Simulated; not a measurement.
**HfPt: one candidate structure**

Where does HfPt go from the start given, tungsten carbide type (P-6m2, No. 187)?

Computed with an electronic-structure code (DFT PBE, scalar-relativistic, plane waves, PAW, unless a step's input says otherwise).

## (1) Starting point

It takes space group P-6m2 (No. 187, hexagonal). The conventional cell has a = 3.469 Å, b = 3.469 Å, c = 3.383 Å, α = 90.00°, β = 90.00°, γ = 120.00°. Hf (site symmetry -6m2) is surrounded by 6 Pt at 2.62 Å. Pt (site symmetry -6m2) is surrounded by 6 Hf at 2.62 Å.

Coordinates:

```xyz
2
Lattice="3.4690 0.0000 0.0000 -1.7345 3.0042 0.0000 0.0000 0.0000 3.3835" Properties=species:S:1:pos:R:3 pbc="T T T"
Hf    0.0000    0.0000    0.0000
Pt    1.7345    1.0014    1.6917
```

## (2) A first look at the start

Input file input.yaml:

```yaml
crystal:
  lattice:
    - [3.4689709034, 0.0, 0.0]
    - [-1.7344854517, 3.0042169273, 0.0]
    - [0.0, 0.0, 3.3834558962]
  atoms:
    - { symbol: Hf, position: [0.0, 0.0, 0.0] }
    - { symbol: Pt, position: [0.6666666667, 0.3333333333, 0.5] }
basis:
  ecutwfc: 420
kpoints:
  mp_grid: { grid: [6, 6, 6] }
hamiltonian:
  xc: pbe
scf:
  occupations: { method: gaussian, width: 0.1 }
  lower_state_search: "off"
output:
  forces: true
  stress: true
  eigenvalues: true
```

Run with:

```sh
$ dft run input.yaml --threads 1 --pin off --max-ram 2560MiB --backend cpu --events-out ev --progress --plain --runs-dir out
```

Output, cut to the lines that bear on the results:

```text
[...]
SCF converged after 8 iterations
Free energy (F): -28245.547470 eV
[...]
E sigma→0 (E₀):  -28245.544909 eV
Entropy (-TS):   -0.005121 eV (-2.560 meV/atom)
Fermi energy:    23.037388 eV
[...]
--- Forces (eV/Å), atoms counted from 1 ---
  atom   1  Hf     0.00000000     0.00000000     0.00000000
  atom   2  Pt     0.00000000     0.00000000    -0.00000000
[...]
--- Stress (GPa, compression-positive) ---
       29.649188       0.000000       0.000000
        0.000000      29.649188       0.000000
        0.000000       0.000000      35.273104
  P = ⅓ Tr σ = 31.5238 GPa (315.238 kbar)
--- Band table (eV; the first three rows and the last of 28) ---
  k-point 0: bands = ["-75.9849", "-38.9895", "-30.3266", "-30.2139", "-30.2139", "-7.6398", "-7.6280", "-7.6280", "11.0511", "11.0749", "11.0749", "11.0831", "11.0831", "11.1017", "11.1161", "13.9404", "16.5232", "18.9533", "18.9533", "19.0569", "19.0569", "23.5545", "23.5545", [...]
[...]
```

Run time: 3.3 s. Hardware: 1 thread of Arm Neoverse V1, shared host; peak memory 0.31 GiB.

Read-out: pressure 31.5 GPa, largest force 0.00 eV/Å, gap on this mesh none (metal). Stress or forces are large, so a loose relaxation on a coarse mesh comes first.

## (3) Rough relaxation on the coarse mesh

input.yaml, as its differences from that of step 2:

```diff
@@ -21 +21,6 @@
   eigenvalues: true
+relax:
+  adjacent_minimum: "off"
+  f_tol: 0.04
+  max_steps: 70
+  cell: { stress_tol: 0.4 }
```

Run with:

```sh
$ dft run input.yaml --threads 1 --pin off --max-ram 2560MiB --backend cpu --events-out ev --progress --plain --runs-dir out
```

Output:

```text
Warning: RAYON_NUM_THREADS=1 ignored (pool sized by the plan → 1); use --threads N
Engine: dft, aarch64-unknown-linux-gnu
Pseudopotentials: kind: paw
Pseudopotential: Hf, paw, valence charge 26, recommended cutoff 420 eV (normal), Hf.paw
Pseudopotential: Pt, paw, valence charge 18, recommended cutoff 420 eV (normal), Pt.paw
Functional definition: PBE
  parameter kappa = 0.804
  parameter beta = 0.06672455060314922
  exchange = pbe_x(kappa = kappa, mu = beta*pi^2/3)
  correlation = pbe_c(beta = beta)
Crystal: 2 atoms, lattice volume = 35.261 Å³
Basis set: ecut = 420 eV, 677 PW (Γ), exchange–correlation on 48×48×48 points (8 copies of the dense FFT grid, shifted against one another)
Bands: 27, of which v1, the nominal top of the filled ones, is band 22 counted from 1 (21 counted from 0)
Symmetry: 12 space group operations
Space group: P-6m2 (ITA 187), of the structure as read, at distance tolerance 3.3e-5 Å
k-points: 28 of 216 (time reversal used)
Non-local potential: Hf, projectors of the file, l = 0: 3, l = 1: 2, l = 2: 2, l = 3: 3
Non-local potential: Pt, projectors of the file, l = 0: 3, l = 1: 2, l = 2: 2, l = 3: 1
PAW form: soft (Blöchl's): semilocal exchange-correlation on the pseudo side does not see the compensation charge
PAW one-centre angular grid: Hf, 590 points (default); XC on 64 Gauss nodes
PAW one-centre angular grid: Pt, 590 points (default); XC on 64 Gauss nodes
Initial density: superposition of atomic densities (neutral atoms: chi_scale 0, normalization atom), corrected by the library's trained network
Initial wavefunctions: pseudopotential atomic-orbital guess
Functional: x = pbe(κ = 0.804, μ = 0.2195149727645171), c = pbe(β = 0.06672455060314922)
SCF iter   1: F=—  HF=-28245.548223 eV  |F-HF|=—  |Δ(HF+E_count)|=         —  Δρ=5.54e-3  dr2=1.09e-2  ethr=1.77e-3  ⟨swp⟩=5.1  Hψ=2737  notcnv=0
preconditioner: auto → Kerker (q_TF=auto, 2.831 Å⁻¹)  [metal: Δε(μ)=0.081 eV  Ē_g=15.480 eV  σ=0.100 eV  W_gap=0.41  n_scr=20 (ndim 8)  ℏωp=36.5 eV  f_vac=0.000  D(μ)=0.98/eV (n_scr^D=8)]
SCF iter   2: F=—  HF=-28245.547366 eV  |F-HF|=—  |Δ(HF+E_count)|=   8.57e-4  Δρ=2.88e-3  dr2=2.21e-3  ethr=2.48e-5  ⟨swp⟩=2.0  Hψ=1128  notcnv=0
SCF iter   3: F=—  HF=-28245.547467 eV  |F-HF|=—  |Δ(HF+E_count)|=   1.01e-4  Δρ=1.22e-3  dr2=4.68e-4  ethr=5.02e-6  ⟨swp⟩=1.6  Hψ=754  notcnv=0  defer=1
SCF iter   4: F=—  HF=-28245.547480 eV  |F-HF|=—  |Δ(HF+E_count)|=   1.35e-5  Δρ=3.54e-4  dr2=5.87e-5  ethr=1.06e-6  ⟨swp⟩=2.4  Hψ=1250  notcnv=0
SCF iter   5: F=—  HF=-28245.547475 eV  |F-HF|=—  |Δ(HF+E_count)|=   5.02e-6  Δρ=1.69e-4  dr2=1.04e-5  ethr=1.33e-7  ⟨swp⟩=2.0  Hψ=1184  notcnv=0  defer=1
SCF iter   6: F=—  HF=-28245.547470 eV  |F-HF|=—  |Δ(HF+E_count)|=   5.39e-6  Δρ=5.53e-5  dr2=1.11e-6  ethr=2.35e-8  ⟨swp⟩=2.0  Hψ=1290  notcnv=0  defer=1
SCF iter   7: F=—  HF=-28245.547470 eV  |F-HF|=—  |Δ(HF+E_count)|=   5.95e-8  Δρ=1.77e-5  dr2=1.23e-7  ethr=2.51e-9  ⟨swp⟩=2.1  Hψ=1133  notcnv=0  defer=1
SCF iter   8: F=-28245.547470 eV  HF=-28245.547470 eV  |F-HF|=1.89e-9  |Δ(HF+E_count)|=   1.60e-8  Δρ=3.40e-6  dr2=5.38e-9  ethr=2.27e-10  ⟨swp⟩=6.8  Hψ=2929  notcnv=0
SCF 1 converged in 8 iterations: F = -28245.547470 eV  dr2 = 5.38e-9
relax step   1: F+E_penalty+E_count = -28245.54746969 eV  Δ(F+E_penalty+E_count) = +0.000e0 eV  max|allowed force component| = 7.401e-17 eV/Å  Δτ_max = 0.0000 Å  P = +31.524 GPa  Ω = 35.261 Å³  (8 SCF iters, dr2 threshold 1.00e-7 eV, accepted)
Crystal: 2 atoms, lattice volume = 40.362 Å³
Basis set: ecut = 420 eV, 767 PW (Γ), exchange–correlation on 48×48×48 points (8 copies of the dense FFT grid, shifted against one another)
Initial density: handed on by an earlier stage of this run
Initial wavefunctions: those handed on with the density
iter 1 solved again at ethr=1.72e-3 eV; its pass at ethr=3.10e-3 eV (dr2=7.57e-1 eV) is discarded
SCF iter   1: F=—  HF=-28246.196824 eV  |F-HF|=—  |Δ(HF+E_count)|=         —  Δρ=3.01e-2  dr2=7.60e-1  ethr=1.72e-3  ⟨swp⟩=1.1  Hψ=4355  notcnv=0
preconditioner: auto → Resta (q_TF=auto, 2.768 Å⁻¹)  ε∞=6.2  [insulator: Δε(μ)=0.238 eV  Ē_g=14.994 eV  σ=0.100 eV  W_gap=0.64  n_scr=20 (ndim 8)  ℏωp=34.1 eV  f_vac=0.000  D(μ)=1.24/eV (n_scr^D=8)  ε∞_Penn≈6.2]
SCF iter   2: F=—  HF=-28246.046222 eV  |F-HF|=—  |Δ(HF+E_count)|=   1.51e-1  Δρ=1.00e-2  dr2=2.89e-2  ethr=1.72e-3  ⟨swp⟩=2.0  Hψ=1086  notcnv=0
preconditioner: auto → Kerker (q_TF=auto, 2.768 Å⁻¹)  [metal: Δε(μ)=0.014 eV  Ē_g=15.069 eV  σ=0.100 eV  W_gap=0.08  n_scr=20 (ndim 8)  ℏωp=34.1 eV  f_vac=0.000  D(μ)=1.03/eV (n_scr^D=8)]
SCF iter   3: F=—  HF=-28246.039276 eV  |F-HF|=—  |Δ(HF+E_count)|=   6.95e-3  Δρ=5.65e-3  dr2=1.46e-2  ethr=6.57e-5  ⟨swp⟩=2.2  Hψ=1390  notcnv=0
SCF iter   4: F=—  HF=-28246.036098 eV  |F-HF|=—  |Δ(HF+E_count)|=   3.18e-3  Δρ=2.53e-3  dr2=3.06e-3  ethr=3.32e-5  ⟨swp⟩=2.1  Hψ=1198  notcnv=0
SCF iter   5: F=—  HF=-28246.034596 eV  |F-HF|=—  |Δ(HF+E_count)|=   1.50e-3  Δρ=8.05e-4  dr2=4.13e-4  ethr=6.96e-6  ⟨swp⟩=2.0  Hψ=1162  notcnv=0
SCF iter   6: F=—  HF=-28246.034505 eV  |F-HF|=—  |Δ(HF+E_count)|=   9.17e-5  Δρ=2.29e-4  dr2=3.42e-5  ethr=9.38e-7  ⟨swp⟩=2.0  Hψ=1276  notcnv=0
SCF iter   7: F=—  HF=-28246.034465 eV  |F-HF|=—  |Δ(HF+E_count)|=   3.96e-5  Δρ=1.44e-4  dr2=8.81e-6  ethr=7.77e-8  ⟨swp⟩=2.0  Hψ=1335  notcnv=0
SCF iter   8: F=—  HF=-28246.034463 eV  |F-HF|=—  |Δ(HF+E_count)|=   2.47e-6  Δρ=2.04e-5  dr2=1.89e-7  ethr=4.55e-10  ⟨swp⟩=7.4  Hψ=4213  notcnv=0
SCF iter   9: F=-28246.034462 eV  HF=-28246.034462 eV  |F-HF|=1.50e-7  |Δ(HF+E_count)|=   7.83e-7  Δρ=5.07e-6  dr2=1.13e-8  ethr=4.30e-10  ⟨swp⟩=5.1  Hψ=2964  notcnv=0
SCF 2 converged in 9 iterations: F = -28246.034462 eV  dr2 = 1.13e-8
relax step   2: F+E_penalty+E_count = -28246.03446176 eV  Δ(F+E_penalty+E_count) = -4.870e-1 eV  max|allowed force component| = 3.886e-16 eV/Å  Δτ_max = 0.0000 Å  P = +2.392 GPa  Ω = 40.362 Å³  energy of the carried Pulay correction = -2.810e-3 eV  (9 SCF iters, dr2 threshold 2.00e-7 eV, accepted)
Crystal: 2 atoms, lattice volume = 41.260 Å³
Basis set: ecut = 420 eV, 851 PW (Γ), exchange–correlation on 48×48×48 points (8 copies of the dense FFT grid, shifted against one another)
iter 1 solved again at ethr=4.92e-5 eV; its pass at ethr=3.10e-3 eV (dr2=2.17e-2 eV) is discarded
SCF iter   1: F=—  HF=-28246.058349 eV  |F-HF|=—  |Δ(HF+E_count)|=         —  Δρ=5.90e-3  dr2=2.15e-2  ethr=4.92e-5  ⟨swp⟩=2.0  Hψ=4384  notcnv=0
preconditioner: auto → Resta (q_TF=auto, 2.758 Å⁻¹)  ε∞=6.0  [insulator: Δε(μ)=0.109 eV  Ē_g=15.016 eV  σ=0.100 eV  W_gap=0.56  n_scr=20 (ndim 8)  ℏωp=33.7 eV  f_vac=0.000  D(μ)=0.72/eV (n_scr^D=0)  ε∞_Penn≈6.0]
SCF iter   2: F=—  HF=-28246.054741 eV  |F-HF|=—  |Δ(HF+E_count)|=   3.61e-3  Δρ=3.42e-3  dr2=7.56e-3  ethr=4.89e-5  ⟨swp⟩=1.1  Hψ=758  notcnv=0
SCF iter   3: F=—  HF=-28246.053214 eV  |F-HF|=—  |Δ(HF+E_count)|=   1.53e-3  Δρ=6.87e-4  dr2=1.91e-4  ethr=1.72e-5  ⟨swp⟩=2.0  Hψ=967  notcnv=0
SCF iter   4: F=—  HF=-28246.053209 eV  |F-HF|=—  |Δ(HF+E_count)|=   5.35e-6  Δρ=3.36e-4  dr2=2.94e-5  ethr=4.35e-7  ⟨swp⟩=2.0  Hψ=1345  notcnv=0
SCF iter   5: F=—  HF=-28246.053191 eV  |F-HF|=—  |Δ(HF+E_count)|=   1.78e-5  Δρ=1.41e-4  dr2=1.39e-5  ethr=6.69e-8  ⟨swp⟩=2.0  Hψ=1243  notcnv=0
SCF iter   6: F=—  HF=-28246.053189 eV  |F-HF|=—  |Δ(HF+E_count)|=   2.02e-6  Δρ=5.48e-5  dr2=1.31e-6  ethr=3.15e-8  ⟨swp⟩=2.0  Hψ=951  notcnv=0
SCF iter   7: F=-28246.053189 eV  HF=-28246.053189 eV  |F-HF|=7.92e-8  |Δ(HF+E_count)|=   3.05e-7  Δρ=1.78e-5  dr2=1.53e-7  ethr=4.55e-10  ⟨swp⟩=6.3  Hψ=3722  notcnv=0
SCF 3 converged in 7 iterations: F = -28246.053189 eV  dr2 = 1.53e-7
relax step   3: F+E_penalty+E_count = -28246.05318867 eV  Δ(F+E_penalty+E_count) = -1.873e-2 eV  max|allowed force component| = 9.512e-17 eV/Å  Δτ_max = 0.0000 Å  P = +0.499 GPa  Ω = 41.260 Å³  energy of the carried Pulay correction = -3.171e-3 eV  (7 SCF iters, dr2 threshold 2.00e-7 eV, accepted)
Crystal: 2 atoms, lattice volume = 41.305 Å³
Basis set: ecut = 420 eV, 827 PW (Γ), exchange–correlation on 48×48×48 points (8 copies of the dense FFT grid, shifted against one another)
iter 1 solved again at ethr=1.03e-6 eV; its pass at ethr=3.10e-3 eV (dr2=4.55e-4 eV) is discarded
SCF iter   1: F=—  HF=-28246.053841 eV  |F-HF|=—  |Δ(HF+E_count)|=         —  Δρ=8.11e-4  dr2=2.59e-4  ethr=1.03e-6  ⟨swp⟩=3.4  Hψ=4180  notcnv=0
preconditioner: auto → Kerker (q_TF=auto, 2.757 Å⁻¹)  [metal: Δε(μ)=0.093 eV  Ē_g=15.017 eV  σ=0.100 eV  W_gap=0.49  n_scr=20 (ndim 8)  ℏωp=33.7 eV  f_vac=0.000  D(μ)=0.76/eV (n_scr^D=2)]
SCF iter   2: F=—  HF=-28246.053797 eV  |F-HF|=—  |Δ(HF+E_count)|=   4.41e-5  Δρ=4.22e-4  dr2=5.83e-5  ethr=5.90e-7  ⟨swp⟩=1.5  Hψ=788  notcnv=0
SCF iter   3: F=—  HF=-28246.053784 eV  |F-HF|=—  |Δ(HF+E_count)|=   1.27e-5  Δρ=1.46e-4  dr2=9.75e-6  ethr=1.32e-7  ⟨swp⟩=2.1  Hψ=1133  notcnv=0
SCF iter   4: F=—  HF=-28246.053783 eV  |F-HF|=—  |Δ(HF+E_count)|=   1.19e-6  Δρ=6.22e-5  dr2=1.62e-6  ethr=2.22e-8  ⟨swp⟩=2.0  Hψ=1344  notcnv=0
SCF iter   5: F=—  HF=-28246.053781 eV  |F-HF|=—  |Δ(HF+E_count)|=   1.88e-6  Δρ=3.20e-5  dr2=4.60e-7  ethr=3.68e-9  ⟨swp⟩=2.0  Hψ=1322  notcnv=0
SCF iter   6: F=—  HF=-28246.053781 eV  |F-HF|=—  |Δ(HF+E_count)|=   3.57e-8  Δρ=2.01e-5  dr2=2.50e-7  ethr=4.55e-10  ⟨swp⟩=5.7  Hψ=3290  notcnv=0
SCF iter   7: F=-28246.053781 eV  HF=-28246.053781 eV  |F-HF|=2.22e-9  |Δ(HF+E_count)|=   3.94e-8  Δρ=3.34e-6  dr2=6.30e-9  ethr=4.55e-10  ⟨swp⟩=4.2  Hψ=2690  notcnv=0
SCF 4 converged in 7 iterations: F = -28246.053781 eV  dr2 = 6.30e-9
relax step   4: F+E_penalty+E_count = -28246.05378116 eV  Δ(F+E_penalty+E_count) = -5.925e-4 eV  max|allowed force component| = 2.220e-16 eV/Å  Δτ_max = 0.0000 Å  P = +0.123 GPa  Ω = 41.305 Å³  energy of the carried Pulay correction = -3.207e-3 eV  (7 SCF iters, dr2 threshold 2.00e-7 eV, accepted)
Basis set: ecut = 420 eV, 827 PW (Γ), exchange–correlation on 50×50×48 points (8 copies of the dense FFT grid, shifted against one another)
Initial wavefunctions: pseudopotential atomic-orbital guess (no wavefunctions were taken with the density)
iter 1 solved again at ethr=3.57e-8 eV; its pass at ethr=3.10e-3 eV (dr2=1.57e-5 eV) is discarded
SCF iter   1: F=—  HF=-28246.056712 eV  |F-HF|=—  |Δ(HF+E_count)|=         —  Δρ=4.19e-4  dr2=6.09e-6  ethr=3.57e-8  ⟨swp⟩=3.1  Hψ=4839  notcnv=0
preconditioner: auto → Kerker (q_TF=auto, 2.757 Å⁻¹)  [metal: Δε(μ)=0.092 eV  Ē_g=15.017 eV  σ=0.100 eV  W_gap=0.49  n_scr=20 (ndim 8)  ℏωp=33.7 eV  f_vac=0.000  D(μ)=0.77/eV (n_scr^D=2)]
SCF iter   2: F=—  HF=-28246.056820 eV  |F-HF|=—  |Δ(HF+E_count)|=   1.08e-4  Δρ=2.18e-4  dr2=1.86e-6  ethr=1.38e-8  ⟨swp⟩=2.0  Hψ=1170  notcnv=0
SCF iter   3: F=—  HF=-28246.056852 eV  |F-HF|=—  |Δ(HF+E_count)|=   3.22e-5  Δρ=1.08e-4  dr2=4.29e-7  ethr=4.23e-9  ⟨swp⟩=2.1  Hψ=1297  notcnv=0
SCF iter   4: F=—  HF=-28246.056861 eV  |F-HF|=—  |Δ(HF+E_count)|=   8.86e-6  Δρ=6.50e-6  dr2=5.22e-9  ethr=9.74e-10  ⟨swp⟩=2.0  Hψ=1372  notcnv=0
SCF iter   5: F=-28246.056861 eV  HF=-28246.056861 eV  |F-HF|=1.70e-9  |Δ(HF+E_count)|=   3.61e-9  Δρ=2.56e-6  dr2=1.13e-9  ethr=2.91e-12  ⟨swp⟩=4.1  Hψ=2691  notcnv=0
SCF 5 converged in 5 iterations: F = -28246.056861 eV  dr2 = 1.13e-9
relax step   5: F+E_penalty+E_count = -28246.05686098 eV  Δ(F+E_penalty+E_count) = -3.080e-3 eV  max|allowed force component| = 2.405e-16 eV/Å  Δτ_max = 0.0000 Å  P = +0.154 GPa  Ω = 41.305 Å³  stress off target by 2.01e-1 GPa  SCF on the basis re-selected at this cell (its energy is not comparable with the rows above)  (5 SCF iters)
basis re-selected at this cell: Δ(F+E_penalty+E_count) = -3.080e-3 eV, ΔP = +0.031 GPa vs the last step (what re-selecting the basis moved, of the pressure what is left beyond the Pulay correction that the steps carried, after the strain that the cell walked since its last selection, with what the two solves' SCF thresholds leave and, on support functions, any second-order correction that the steps lacked; it is no measure of the basis error at this ecutwfc). The dense FFT grid was sized anew with the basis: this SCF ran on 25×25×24 points, the steps before it on 24×24×24, so part of this shift can come from that change (see relax.cell in the input reference). This SCF's stress stands 2.01e-1 GPa from its target on what of the cell is left free (relax.cell.stress_tol is 4.00e-1 GPa) and its largest allowed force component is 2.41e-16 eV/Å (relax.f_tol is 4.00e-2 eV/Å): within both
SCF converged after 5 iterations
Free energy (F): -28246.056861 eV
Harris-Foulkes:  -28246.056861 eV  (|F-HF|=1.70e-9)
Internal energy: -28246.053037 eV  (E = F + TS)
E sigma→0 (E₀):  -28246.054949 eV
Entropy (-TS):   -0.003824 eV (-1.912 meV/atom)
Fermi energy:    19.220445 eV
--- Per-component energies (eV) ---
  E_band       = -207.591503
  E_kinetic    = 1061.112294
  E_local      = -7201.134102  (includes V_loc(G=0)·N_el)
  E_nonlocal   = -1045.148757
  E_hartree    = 3207.339769
  E_xc         = -562.362474
  E_vxc        = -569.569805  (∫ρ·V_xc dr)
  E_paw        = -16381.996400  (= ΣΔE_a)
  E_vpaw       = 1132.468935  (= ΣTr[D̂ρ^β])
  E_aug_tail   = 0.000199  (compensation charges beyond the density's cutoff)
  E_ewald      = -7323.863567
  E_smearing   = -0.003824  (= −TS)
  E_closure    = 0.000000  (closes the sum)
  Σ components = -28246.056861   (vs F -28246.056861, Δ=0.00e0)
--- Forces (eV/Å), atoms counted from 1 ---
  atom   1  Hf     0.00000000    -0.00000000    -0.00000000
  atom   2  Pt    -0.00000000     0.00000000     0.00000000
  max |Σ_I F_I| component: 1.11e-16 eV/Å
--- Stress (GPa, compression-positive) ---
        0.200892       0.000000      -0.000000
        0.000000       0.200892      -0.000000
        0.000000       0.000000       0.059556
  P = ⅓ Tr σ = 0.1538 GPa (1.538 kbar)
--- Band table (eV; the first three rows and the last of 28) ---
  k-point 0: bands = ["-79.4840", "-43.3482", "-33.7436", "-33.6923", "-33.6923", "-11.9443", "-11.9443", "-11.8967", "6.6792", "6.6989", "6.6989", "6.7019", "6.7019", "6.7089", "6.7091", "10.9533", "13.7847", "15.6348", "15.6348", "15.7700", "15.7700", "19.6216", "19.6216", "20.4066", "22.9189", "22.9189", "25.7158"]
  k-point 1: bands = ["-79.4839", "-43.3471", "-33.7468", "-33.6918", "-33.6918", "-11.9483", "-11.9418", "-11.9418", "6.6813", "6.7020", "6.7020", "6.7027", "6.7050", "6.7050", "6.7092", "11.4737", "14.1066", "15.1006", "15.1006", "15.8622", "15.8622", "20.0210", "20.0210", "20.3579", "23.2324", "23.2324", "24.0250"]
  k-point 2: bands = ["-79.4838", "-43.3451", "-33.7534", "-33.6907", "-33.6907", "-12.0497", "-11.9369", "-11.9369", "6.6848", "6.6912", "6.7068", "6.7068", "6.7093", "6.7130", "6.7130", "12.8818", "14.7309", "14.7309", "14.7784", "15.3447", "15.3447", "18.9959", "21.2371", "21.2371", "23.2440", "23.4051", "23.4051"]
  k-point 27: bands = ["-79.4835", "-43.3377", "-33.7614", "-33.6992", "-33.6974", "-12.0607", "-12.0236", "-12.0031", "6.6876", "6.6943", "6.7001", "6.7048", "6.7073", "6.7122", "6.7128", "14.6894", "15.1884", "15.8670", "15.8852", "15.9251", "17.0267", "17.6901", "18.4534", "19.9433", "22.2917", "23.2276", "25.5753"]
--- Relaxed structure (4 steps of the walk, 4 accepted, 1 SCFs on fresh bases) ---
  F+E_penalty+E_count = -28246.05686098 eV   max|allowed force component| = 2.405e-16 eV/Å   (the final SCF, on the basis selected at the relaxed cell)
  cell:  # Å, volume = 41.3051 Å³
    - [3.7101481485592656, 1.0866150489726941e-33, 1.2563986503746776e-33]
    - [-1.8550740742796328, 3.2130825484561254, 5.2028807292843686e-18]
    - [1.2254266582187656e-33, 5.859669227163849e-18, 3.4648992587800693]
  atoms:
    - { symbol: Hf, position: [-2.7755575615628914e-17, -2.17965678555883e-33, 9.107516118299143e-34] }
    - { symbol: Pt, position: [0.6666666666666666, 0.3333333333333333, 0.5] }
```

Run time: 18 s. Hardware: 1 thread of Arm Neoverse V1, shared host; peak memory 0.34 GiB.

Step by step:

```csv
step,energy from step 1 (eV/cell),largest force component (eV/Å),pressure (GPa),volume (Å³)
1,0.0000,0.0000,31.52,35.26
2,-0.4870,0.0000,2.39,40.36
3,-0.5057,0.0000,0.50,41.26
4,-0.5063,0.0000,0.12,41.31
5,-0.5094,0.0000,0.15,41.31
```

Step 1 is the start. Step 5 repeats the geometry before it on a plane-wave basis chosen anew for that cell, so its energy need not be comparable with the rows above.

|  | before | after | change |
| --- | --- | --- | --- |
| a (Å) | 3.469 | 3.710 | +7.0 % |
| b (Å) | 3.469 | 3.710 | +7.0 % |
| c (Å) | 3.383 | 3.465 | +2.4 % |
| volume (Å³/atom) | 17.63 | 20.65 | +17.1 % |
| shortest distance (Å) | 2.622 | 2.755 | +5.1 % |
| space group (0.01 Å) | P-6m2 | P-6m2 | same |

The run keeps the 12 symmetry operations of the start, so it could not have lowered the symmetry.

[end of part 1 of 2]
